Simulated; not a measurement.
# Ca3Pt2: a trial structure relaxed, part 4 of 4

Aim: relax Ca3Pt2 from this start, anti-tetradymite type (R-3m, No. 166), and see where it ends.

DFT PBE, scalar-relativistic, plane waves, PAW. The steps go on from the part before.

## 5. Variant: occupations.width 0.005, preconditioner kerker_dos

input.yaml

```yaml
crystal:
  lattice:
    - [2.0834804514, 1.2028979995, 9.8865113403]
    - [-2.0834804514, 1.2028979995, 9.8865113403]
    - [0.0, -2.4057959989, 9.8865113403]
  atoms:
    - { symbol: Ca, position: [0.0, 0.0, 0.0] }
    - { symbol: Ca, position: [0.22559258, 0.22559258, 0.22559258] }
    - { symbol: Ca, position: [0.77440742, 0.77440742, 0.77440742] }
    - { symbol: Pt, position: [0.3910341607, 0.3910341607, 0.3910341607] }
    - { symbol: Pt, position: [0.6089658393, 0.6089658393, 0.6089658393] }
basis:
  ecutwfc: 420
kpoints:
  mp_grid: { grid: [12, 12, 12] }
hamiltonian:
  xc: pbe
scf:
  occupations: { method: gaussian, width: 0.005 }
  mixing: { preconditioner: kerker_dos }
output:
  forces: true
  eigenvalues: true
  stress: true
```

Launch:

```
$ dft run input.yaml --threads 1 --pin off --max-ram 2560MiB --backend cpu --events-out ev --progress --plain --runs-dir out
```

What it wrote (excerpt; [...] marks lines left out):

```text
Warning: RAYON_NUM_THREADS=1 ignored (pool sized by the plan → 1); use --threads N
[...]
Pseudopotentials: kind: paw
Pseudopotential: Ca, paw, valence charge 10, recommended cutoff 420 eV (normal), Ca.paw
Pseudopotential: Pt, paw, valence charge 18, recommended cutoff 420 eV (normal), Pt.paw
Functional definition: PBE
[...]
Crystal: 5 atoms, lattice volume = 148.666 Å³
[...]
  atom   2  Ca    -0.00000000    -0.00000000    -0.00378952
  atom   3  Ca    -0.00000000     0.00000000     0.00378952
  atom   4  Pt     0.00000000     0.00000000     0.00352737
  atom   5  Pt     0.00000000    -0.00000000    -0.00352737
[...]
--- Stress (GPa, compression-positive) ---
       -0.031684       0.000000       0.000000
        0.000000      -0.031684       0.000000
        0.000000       0.000000       0.050137
  P = ⅓ Tr σ = -0.0044 GPa (-0.044 kbar)
--- Band table (eV; the first three rows and the last of 189) ---
[...]
```

Wall time 59 s (1 thread of Arm Neoverse V1, shared host); peak memory 0.89 GiB.

| run | ending | energy change | pressure (GPa) | gap (eV) | force (eV/Å) | cycles | time |
| --- | --- | --- | --- | --- | --- | --- | --- |
| step 4 | converged | 0 | 0.0 | 0.00 | 0.00 | - | 7.4 min |
| variant | converged | 0.0 meV/atom (σ→0) | 0.0 | 0.00 | 0.00 | 8 | 59 s |

Changing the smearing and mixing leaves the energy as it was (0.0 meV/atom).

## 6. Results

The summary covers parts 1 to 4. Changes of volume or cell count from the first structure of part 1.

Formation energies count from the elements, computed with the same settings in runs not shown here.

```
                          quantity                                                                        value
               cell (conventional)  a = 4.167 Å, b = 4.167 Å, c = 29.660 Å, α = 90.00°, β = 90.00°, γ = 120.00°
                       space group                                                               R-3m (No. 166)
                            volume                                                                29.73 Å³/atom
                   gap on the mesh                                                                 none (metal)
formation energy from the elements                                                               -0.630 eV/atom
```

What this shows: The space group stayed R-3m, and from the first guess the volume went from 25.33 to 29.73 Å³/atom. With -0.63 eV/atom it lies under the elements, which doesn't yet make it stable against other compounds of them. Spin-orbit coupling is left out for Pt.
